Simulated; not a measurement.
# TeW: magnetic states, part 2 of 2

Aim, for TeW: find which magnetic order is lowest.

DFT PBE, scalar-relativistic, plane waves, PAW for the base; runs at other levels say so in their headings and inputs. Earlier steps stand in the parts before. Steps at another level of theory say so in their titles or inputs.

## Step 4: Start: antiferromagnetic, doubled cell, propagation vector (0, 1/2, 1/2), with r2SCAN

input.yaml reads:

```yaml
crystal:
  lattice:
    - [0.0, 2.8320154625, 2.8320154625]
    - [5.6640309249, 2.8320154625, 2.8320154625]
    - [5.6640309249, 5.6640309249, 0.0]
  atoms:
    - { symbol: W, position: [0.0, 1.0, 1.0], spin: 1.0 }
    - { symbol: Te, position: [0.5, 0.5, 0.0] }
    - { symbol: W, position: [0.0, 1.0, 0.5], spin: -1.0 }
    - { symbol: Te, position: [0.5, 0.5, 0.5] }
basis:
  ecutwfc: 500
kpoints:
  mp_grid: { grid: [14, 14, 7] }
hamiltonian:
  xc: r2scan
scf:
  occupations: { method: gaussian, width: 0.1 }
  lower_state_search: "off"
output:
  forces: true
  stress: true
  eigenvalues: true
  populations: true
magnetization:
  spin_polarized: true
```

Run with:

```sh
$ dft run input.yaml --threads 1 --pin off --max-ram 2560MiB --backend cpu --events-out ev --progress --plain --runs-dir out
```

The program printed:

```text
Warning: RAYON_NUM_THREADS=1 ignored (pool sized by the plan → 1); use --threads N
Engine: dft, x86_64-unknown-linux-gnu
Pseudopotentials: kind: paw
Pseudopotential: W, paw, valence charge 14, recommended cutoff 500 eV (meta_gga), W.paw
Pseudopotential: Te, paw, valence charge 16, recommended cutoff 500 eV (meta_gga), Te.paw
Functional definition: r2SCAN
  parameter k0 = 0.174
  parameter k1 = 0.065
  parameter a1 = 4.9479
  exchange = r2scan_x(k0 = k0, k1 = k1, a1 = a1)
  correlation = r2scan_c
Crystal: 4 atoms, lattice volume = 90.855 Å³
Basis set: ecut = 500 eV, 2301 PW (Γ), exchange–correlation on 120×216×240 points (64 copies of the dense FFT grid, shifted against one another)
Bands: 38, of which v1, the nominal top of the filled ones, is band 30 counted from 1 (29 counted from 0)
Symmetry: 16 space group operations
Space group: P4/mmm (ITA 123), of the structure as read, at distance tolerance 4.5e-5 Å
Magnetic group: BNS 123.350 (UNI 1010), of the structure as read, at distance tolerance 4.5e-5 Å
k-points: 144 of 1372
Non-local potential: W, projectors of the file, l = 0: 3, l = 1: 2, l = 2: 2, l = 3: 1
Non-local potential: Te, projectors of the file, l = 0: 2, l = 1: 2, l = 2: 2, l = 3: 2
PAW form: soft (Blöchl's): semilocal exchange-correlation on the pseudo side does not see the compensation charge
PAW frozen core: W, regenerated for the run's functional (the file was generated under x = pbe(κ = 0.804, μ = 0.2195149727645171), c = pbe(β = 0.06672455060314922))
PAW frozen core: Te, regenerated for the run's functional (the file was generated under x = pbe(κ = 0.804, μ = 0.2195149727645171), c = pbe(β = 0.06672455060314922))
PAW one-centre angular grid: W, 590 points (default); XC on 160 Gauss nodes
PAW one-centre angular grid: Te, 590 points (default); XC on 160 Gauss nodes
Initial density: superposition of atomic densities (chi_scale 0.1, normalization cell)
Starting moments: Σ|m| = 2 μB on 2 of 4 sites
Starting magnetic order: antiferromagnet; a translation exchanges its spin sublattices: spin-degenerate at every k-point
Initial wavefunctions: pseudopotential atomic-orbital guess
Functional: x = r2scan, c = r2scan; τ floored in thin density (d = 2e-4 eV/Å³)
iter 1 solved again at ethr=8.06e-4 eV; its pass at ethr=3.10e-3 eV (dr2=4.83e-1 eV) is discarded
SCF iter   1: F=-34777.758456 eV  HF=-34777.620982 eV  |F-HF|=1.37e-1  |Δ(HF+E_count)|=         —  Δρ=1.82e-2 (↑1.82e-2 ↓1.82e-2)  dr2=4.81e-1  dr2_τ=3.73e-2  dr2_m=1.77e-1  M=0.000 μB ∫|m|=2.425 μB  β_m=1.00  ethr=8.06e-4  ⟨swp⟩=1.0  Hψ=31587  notcnv=0
preconditioner: auto → Kerker (q_TF=auto, 2.546 Å⁻¹)  [metal: Δε(μ)=0.007 eV  Ē_g=7.045 eV  σ=0.100 eV  W_gap=0.04  n_scr=28 (ndim 8)  ℏωp=19.1 eV  f_vac=0.000  D(μ)=6.28/eV (n_scr^D=66)]
spin=Collinear: Kerker preconditioning applied to the charge; magnetization (m = ρ↑ − ρ↓) channel mixes plain (no charge-response kernel on spin).
SCF iter   2: F=-34778.286468 eV  HF=-34778.126317 eV  |F-HF|=1.60e-1  |Δ(HF+E_count)|=   5.05e-1  Δρ=1.53e-2 (↑1.53e-2 ↓1.53e-2)  dr2=2.34e-1  dr2_τ=1.28e-2  dr2_m=1.32e-1  M=0.000 μB ∫|m|=3.540 μB  β_m=1.00  ethr=8.01e-4  ⟨swp⟩=2.4  Hψ=11325  notcnv=0  κ⁻¹=1.0e0(r=1)
SCF iter   3: F=-34778.717399 eV  HF=-34778.520678 eV  |F-HF|=1.97e-1  |Δ(HF+E_count)|=   3.94e-1  Δρ=1.19e-2 (↑1.19e-2 ↓1.19e-2)  dr2=2.88e-2  dr2_τ=1.22e-2  dr2_m=1.07e-1  M=0.000 μB ∫|m|=4.573 μB  β_m=1.00  ethr=3.89e-4  ⟨swp⟩=2.9  Hψ=11950  notcnv=0  defer=113  κ⁻¹=3.2e-2(r=2)
SCF iter   4: F=-34778.878382 eV  HF=-34778.767586 eV  |F-HF|=1.11e-1  |Δ(HF+E_count)|=   2.47e-1  Δρ=7.11e-3 (↑7.11e-3 ↓7.11e-3)  dr2=1.16e-2  dr2_τ=4.50e-3  dr2_m=3.97e-2  M=0.000 μB ∫|m|=5.250 μB  β_m=1.00  ethr=4.81e-5  ⟨swp⟩=2.3  Hψ=11754  notcnv=0  defer=222  κ⁻¹=2.3e-3(r=3)
SCF iter   5: F=-34778.927436 eV  HF=-34778.865743 eV  |F-HF|=6.17e-2  |Δ(HF+E_count)|=   9.82e-2  Δρ=4.20e-3 (↑4.20e-3 ↓4.20e-3)  dr2=1.81e-2  dr2_τ=1.22e-3  dr2_m=1.11e-2  M=0.000 μB ∫|m|=5.616 μB  β_m=1.00  ethr=1.93e-5  ⟨swp⟩=2.1  Hψ=11544  notcnv=0  defer=261  κ⁻¹=8.2e-4(r=4)
SCF iter   6: F=-34778.943441 eV  HF=-34778.910702 eV  |F-HF|=3.27e-2  |Δ(HF+E_count)|=   4.50e-2  Δρ=2.38e-3 (↑2.38e-3 ↓2.38e-3)  dr2=7.15e-3  dr2_τ=2.85e-4  dr2_m=2.98e-3  M=0.000 μB ∫|m|=5.799 μB  β_m=0.30  ethr=1.93e-5  ⟨swp⟩=2.0  Hψ=10355  notcnv=0  defer=269
Mixer restart at iter 6: flushing history
spin-set hold released at iteration 6 (site moments contracting): the magnetisation degrees of freedom join the quasi-Newton model from the next iteration; the mixer history was flushed
SCF iter   7: F=-34778.945942 eV  HF=-34778.928488 eV  |F-HF|=1.75e-2  |Δ(HF+E_count)|=   1.78e-2  Δρ=1.98e-3 (↑1.98e-3 ↓1.98e-3)  dr2=4.83e-3  dr2_τ=1.86e-5  dr2_m=2.20e-3  M=0.000 μB ∫|m|=5.830 μB  β_m=0.30  ethr=1.19e-5  ⟨swp⟩=1.6  Hψ=6122  notcnv=0  defer=268  κ⁻¹=1.0e0(r=1)
SCF iter   8: F=-34778.950041 eV  HF=-34778.948737 eV  |F-HF|=1.30e-3  |Δ(HF+E_count)|=   2.02e-2  Δρ=1.12e-3 (↑1.12e-3 ↓1.12e-3)  dr2=1.58e-3  dr2_τ=6.02e-6  dr2_m=8.14e-4  M=0.000 μB ∫|m|=5.919 μB  β_m=0.30  ethr=8.04e-6  ⟨swp⟩=2.0  Hψ=10127  notcnv=0  defer=268  κ⁻¹=8.9e-2(r=2)
SCF iter   9: F=-34778.951269 eV  HF=-34778.949615 eV  |F-HF|=1.65e-3  |Δ(HF+E_count)|=   8.78e-4  Δρ=5.41e-4 (↑5.41e-4 ↓5.41e-4)  dr2=5.32e-4  dr2_τ=2.52e-6  dr2_m=1.67e-4  M=0.000 μB ∫|m|=5.984 μB  β_m=0.30  ethr=2.64e-6  ⟨swp⟩=2.0  Hψ=10272  notcnv=0  defer=268  κ⁻¹=3.5e-2(r=3)
SCF iter  10: F=-34778.951671 eV  HF=-34778.951291 eV  |F-HF|=3.80e-4  |Δ(HF+E_count)|=   1.68e-3  Δρ=1.29e-4 (↑1.29e-4 ↓1.29e-4)  dr2=2.60e-5  dr2_τ=2.65e-7  dr2_m=4.76e-6  M=0.000 μB ∫|m|=6.017 μB  β_m=0.30  ethr=8.86e-7  ⟨swp⟩=2.1  Hψ=9499  notcnv=0  defer=268  κ⁻¹=4.5e-4(r=4)
SCF iter  11: F=-34778.951644 eV  HF=-34778.951544 eV  |F-HF|=9.99e-5  |Δ(HF+E_count)|=   2.53e-4  Δρ=7.90e-5 (↑7.90e-5 ↓7.90e-5)  dr2=9.61e-6  dr2_τ=1.50e-7  dr2_m=1.63e-6  M=0.000 μB ∫|m|=6.019 μB  β_m=0.30  ethr=4.34e-8  ⟨swp⟩=2.0  Hψ=9676  notcnv=0  defer=280  κ⁻¹=3.5e-4(r=5)
SCF iter  12: F=-34778.951649 eV  HF=-34778.951638 eV  |F-HF|=1.13e-5  |Δ(HF+E_count)|=   9.35e-5  Δρ=3.58e-5 (↑3.58e-5 ↓3.58e-5)  dr2=1.30e-6  dr2_τ=1.92e-8  dr2_m=7.42e-7  M=0.000 μB ∫|m|=6.017 μB  β_m=0.30  ethr=1.60e-8  ⟨swp⟩=2.0  Hψ=9560  notcnv=0  defer=280  κ⁻¹=6.0e-5(r=6)
SCF iter  13: F=-34778.951650 eV  HF=-34778.951646 eV  |F-HF|=3.83e-6  |Δ(HF+E_count)|=   8.10e-6  Δρ=1.64e-5 (↑1.64e-5 ↓1.64e-5)  dr2=2.94e-7  dr2_τ=6.33e-9  dr2_m=1.45e-7  M=0.000 μB ∫|m|=6.017 μB  β_m=0.30  ethr=2.17e-9  ⟨swp⟩=2.9  Hψ=9656  notcnv=0  defer=280  κ⁻¹=3.0e-5(r=7)
iter 14 did not close the SCF: its close was put off for a magnetic moment that had not settled (scf_convergence_deferred on its scf_iter line)
SCF iter  14: F=-34778.951650 eV  HF=-34778.951650 eV  |F-HF|=5.62e-8  |Δ(HF+E_count)|=   3.94e-6  Δρ=5.88e-6 (↑5.88e-6 ↓5.88e-6)  dr2=4.86e-8  dr2_τ=8.70e-10  dr2_m=1.04e-8  M=0.000 μB ∫|m|=6.016 μB  β_m=0.30  ethr=1.67e-10  ⟨swp⟩=11.9  Hψ=25359  notcnv=0  κ⁻¹=1.7e-6(r=8)
SCF iter  15: F=-34778.951650 eV  HF=-34778.951650 eV  |F-HF|=3.05e-8  |Δ(HF+E_count)|=   5.07e-8  Δρ=1.83e-6 (↑1.83e-6 ↓1.83e-6)  dr2=4.37e-9  dr2_τ=2.39e-10  dr2_m=1.37e-9  M=0.000 μB ∫|m|=6.016 μB  ethr=8.10e-11  ⟨swp⟩=2.5  Hψ=18430  notcnv=0
SCF 1 converged in 15 iterations: F = -34778.951650 eV  dr2 = 4.37e-9
this state was not tested for a lower state beside it, because the mixer in use, unlike msr1, does not test its closes by its own steps (another_mixer; see scf.mixing.algorithm and scf.lower_state_search)
SCF converged after 15 iterations
Magnetization: 0.0000 μB (30.0000 up, 30.0000 down)
Absolute magnetization: 6.0263 μB (∫|ρ↑−ρ↓|, with the PAW one-centre terms)
Spin contamination: 2.8712 ħ² per cell (⟨S²⟩ above its minimum at these occupations)
Per-site moments (μB) at R_I (Å): [(2.2018035711342265, 1.168206378260625), (-0.008376320197182307, 1.168206378260625), (-2.2018035711342265, 1.168206378260625), (0.008376320197182307, 1.168206378260625)]
Free energy (F): -34778.951650 eV
Harris-Foulkes:  -34778.951650 eV  (|F-HF|=3.05e-8)
Internal energy: -34778.943784 eV  (E = F + TS)
E sigma→0 (E₀):  -34778.947717 eV
Entropy (-TS):   -0.007866 eV (-1.966 meV/atom)
Fermi energy:    15.580813 eV
--- Per-component energies (eV) ---
  E_band       = -749.771190
  E_kinetic    = 1268.898674
  E_local      = -3622.603036  (includes V_loc(G=0)·N_el)
  E_nonlocal   = -607.772655
  E_hartree    = 1985.955589
  E_xc         = -727.672751
  E_vxc        = -744.021835  (∫ρ·V_xc dr)
  E_paw        = -26565.445857  (= ΣΔE_a)
  E_vpaw       = -1057.765074  (= ΣTr[D̂ρ^β])
  E_aug_tail   = -0.000180  (compensation charges beyond the density's cutoff)
  E_vtau       = 41.580457  (kinetic-family band-sum trace: ∫τ·v_τ [+ j·A + Jᵃ·Aᵃ] dr)
  E_ewald      = -6509.697382
  E_core_change = -0.606187  (= ΣΔE_core)
  E_smearing   = -0.007866  (= −TS)
  E_closure    = 0.000000  (closes the sum)
  Σ components = -34778.951650   (vs F -34778.951650, Δ=0.00e0)
--- Forces (eV/Å), atoms counted from 1 ---
  atom   1  W      0.00000000    -0.00000000     0.00000000
  atom   2  Te     0.00000000    -0.00000000    -0.00000000
  atom   3  W      0.00000000     0.00000000     0.00000000
  atom   4  Te     0.00000000    -0.00000000     0.00000000
  max |Σ_I F_I| component: 6.31e-29 eV/Å
--- Stress (GPa, compression-positive) ---
        4.158482      -0.000000       0.000000
       -0.000000       3.355548      -0.000000
        0.000000      -0.000000       3.355548
  P = ⅓ Tr σ = 3.6232 GPa (36.232 kbar)
--- Band table (eV; the first three rows and the last of 288) ---
  k-point 0 ↑: bands = ["-61.0725", "-59.8439", "-25.0711", "-24.9922", "-24.9922", "-23.3081", "-23.3056", "-23.3024", "-23.2905", "-23.2864", "-23.2763", "-23.2763", "-23.2647", "-23.2615", "-23.2615", "-23.2290", "-23.2290", "-23.2172", "0.8296", "2.4965", "9.3718", "11.9689", "11.9689", "11.9789", "13.3372", "13.3372", "13.8693", "13.9012", "13.9028", "13.9028", "14.0612", "14.4405", "15.0092", "15.5726", "16.9061", "16.9061", "18.1024", "18.7059"]
  k-point 1 ↑: bands = ["-61.0725", "-59.8438", "-25.0711", "-24.9981", "-24.9977", "-23.3768", "-23.3321", "-23.3056", "-23.2963", "-23.2858", "-23.2767", "-23.2761", "-23.2694", "-23.2637", "-23.2616", "-23.2086", "-23.1904", "-23.1550", "1.0069", "2.5849", "9.4599", "10.5578", "11.5498", "12.1458", "12.5550", "12.6594", "12.8391", "13.3977", "14.3192", "14.4412", "15.2005", "15.4274", "15.8869", "16.5021", "16.8255", "16.9823", "18.4474", "19.7281"]
  k-point 2 ↑: bands = ["-61.0724", "-59.8437", "-25.0711", "-25.0114", "-25.0099", "-23.4557", "-23.3842", "-23.2999", "-23.2847", "-23.2835", "-23.2802", "-23.2757", "-23.2746", "-23.2619", "-23.2613", "-23.1950", "-23.1458", "-23.0722", "1.4979", "2.7432", "9.1085", "9.7229", "10.4449", "10.9098", "11.5891", "11.7601", "13.4466", "13.5461", "14.6143", "14.9837", "16.0369", "16.4572", "16.6287", "17.1874", "17.1912", "18.4501", "19.5313", "21.1988"]
  k-point 143 ↓: bands = ["-61.0720", "-59.8434", "-25.0684", "-25.0084", "-25.0084", "-23.3069", "-23.3045", "-23.3043", "-23.2879", "-23.2780", "-23.2778", "-23.2778", "-23.2620", "-23.2620", "-23.2573", "-23.2454", "-23.2454", "-23.2150", "2.5010", "2.5024", "9.3708", "9.3708", "11.9360", "11.9638", "11.9638", "11.9974", "12.1897", "12.1897", "14.2000", "14.6255", "14.7269", "15.1797", "16.0487", "16.6076", "16.6076", "17.7988", "18.0575", "18.5090"]
--- Löwdin populations: 4 sites ---
  site symbol       q [e]    m [muB]
     0      W     13.8641     2.9781
     1     Te     15.9829     0.0121
     2      W     13.8641    -2.9781
     3     Te     15.9829    -0.0121
  spilling = 0.005100 (of n_electrons = 60.000000)
```

It took 3.9 min on 1 thread of Intel Xeon at 2.50GHz (Skylake/Cascade Lake), shared host; peak memory 1.3 GiB.

Result: -8694.7369 eV/atom at zero smearing, pressure 3.62 GPa and no gap on the mesh. Site moments in spheres: W +2.20, W -2.20 μB; cell moment 0.00 μB. The log warns that the state wasn't tested for a lower one.

## Step 5: Which state is lowest with r2SCAN

All runs keep the base geometry. A propagation vector, in units of the reciprocal vectors, doubles the cell. Energies are extrapolated to zero smearing. Site moments are spin moments in atom-centred spheres that scale with the neighbour distance.

| start | ends | energy above the lowest (meV/atom) | site moments (μB) | gap on the mesh (eV) | pressure (GPa) | CPU time |
| --- | --- | --- | --- | --- | --- | --- |
| antiferromagnetic, doubled cell, propagation vector (0, 1/2, 1/2) | antiferromagnetic | 0.00 | W +2.20, W -2.20 | metal | 3.6 | 3.9 min |
| ferromagnetic | ferromagnetic | 24.5 | W +2.28 | metal | 3.4 | 71 s |
| no spin | non-magnetic (imposed) | 311 | none | metal | -6.2 | 19 s |

## Step 6: Magnetic start with HSE06: ferromagnetic

input.yaml reads:

```yaml
crystal:
  lattice:
    - [0.0, 2.8320154625, 2.8320154625]
    - [2.8320154625, 0.0, 2.8320154625]
    - [2.8320154625, 2.8320154625, 0.0]
  atoms:
    - { symbol: W, position: [0.0, 0.0, 0.0], spin: 1.0 }
    - { symbol: Te, position: [0.5, 0.5, 0.5] }
basis:
  ecutwfc: 420
kpoints:
  mp_grid: { grid: [6, 6, 6] }
hamiltonian:
  xc: hse06
scf:
  occupations: { method: gaussian, width: 0.05 }
  lower_state_search: "off"
output:
  forces: true
  stress: true
  eigenvalues: true
  populations: true
magnetization:
  spin_polarized: true
```

Run with:

```sh
$ dft run input.yaml --threads 1 --pin off --max-ram 2560MiB --backend cpu --events-out ev --progress --plain --runs-dir out
```

The program printed, shortened:

```text
Warning: output.stress: scf.convergence.dr2_threshold = 1e-7 eV (the SCF's general default) is looser than the 2e-10 eV advised for a printed stress (1e-10 eV for each atom of the cell: 2). What an SCF threshold leaves in a stress goes as its square root, and in the free energy as the [...]
Warning: output.stress: scf.exx.energy_threshold = 1e-6 eV is looser than the 2e-8 eV advised for a stress under a hybrid functional (1e-8 eV for each atom of the cell: 2). Every SCF of the exchange loop can meet its threshold on dr2 while the loop round them stops early: no threshold on [...]
Warning: RAYON_NUM_THREADS=1 ignored (pool sized by the plan → 1); use --threads N
[...]
[... 1 set-up line as earlier in the session ...]
Pseudopotential: W, paw, valence charge 14, recommended cutoff 420 eV (normal), W.paw
Pseudopotential: Te, paw, valence charge 16, recommended cutoff 420 eV (normal), Te.paw
Functional definition: HSE06
[...]
Crystal: 2 atoms, lattice volume = 45.427 Å³
Basis set: ecut = 420 eV, 893 PW (Γ), exchange–correlation on 54×54×54 points (8 copies of the dense FFT grid, shifted against one another)
[...]
hybrid SCF converged: 3 outer / 14 inner (+17 warm-up), last move |dexx| = 1.05e-8 eV, tail = 1.66e-8 eV
Magnetization: 3.0185 μB (16.5093 up, 13.4907 down)
Absolute magnetization: 3.1492 μB (∫|ρ↑−ρ↓|, with the PAW one-centre terms)
Spin contamination: 0.0487 ħ² per cell (⟨S²⟩ above its minimum at these occupations)
Per-site moments (μB) at R_I (Å): [(2.3265275389008786, 1.16820637828125), (-0.020735975015674216, 1.16820637828125)]
Free energy (F): -17367.424964 eV
Frozen-core exchange: fock
[...]
E sigma→0 (E₀):  -17367.424338 eV
Entropy (-TS):   -0.001252 eV (-0.626 meV/atom)
Fermi energy:    15.660604 eV
[...]
--- Forces (eV/Å), atoms counted from 1 ---
  atom   1  W      0.00000000    -0.00000000    -0.00000000
  atom   2  Te     0.00000000    -0.00000000    -0.00000000
[...]
--- Stress (GPa, compression-positive) ---
        1.936700      -0.000000       0.000000
       -0.000000       1.936700      -0.000000
        0.000000       0.000000       1.936700
  P = ⅓ Tr σ = 1.9367 GPa (19.367 kbar)
--- Band table (eV; the first three rows and the last of 32) ---
[... band rows left out ...]
[...]
--- Löwdin populations: 2 sites ---
  site symbol       q [e]    m [muB]
     0      W     13.8417     3.0997
     1     Te     16.0007    -0.1123
  spilling = 0.005253 (of n_electrons = 30.000000)
```

It took 3.9 min on 1 thread of Intel Xeon at 2.50GHz (Skylake/Cascade Lake), shared host; peak memory 1.5 GiB.

Read-out: -8683.7122 eV/atom at zero smearing, pressure 1.94 GPa and no gap on the mesh. Site moments in spheres: W +2.33 μB; cell moment 3.02 μB. The log warns that the count of filled bands differs between k-points; that the state wasn't tested for a lower one.

## Step 7: Results

The summary covers parts 1 to 2.

| quantity | value |
| --- | --- |
| lowest state with r2SCAN | antiferromagnetic; moments W +2.20, W -2.20 μB; metal |
| ferromagnetic with HSE06 | pressure 1.9 GPa, no gap on the mesh, moments W +2.33 μB |

In words: The lowest state with r2SCAN is antiferromagnetic, with site moments W +2.20, W -2.20 μB; the best ferromagnetic state lies 24.5 meV/atom higher. The states are those that the runs reached from these starts; a lower one can exist. Other magnetic orders or occupations could lie lower; they were not searched in full. Spin-orbit coupling is left out for Te, W.
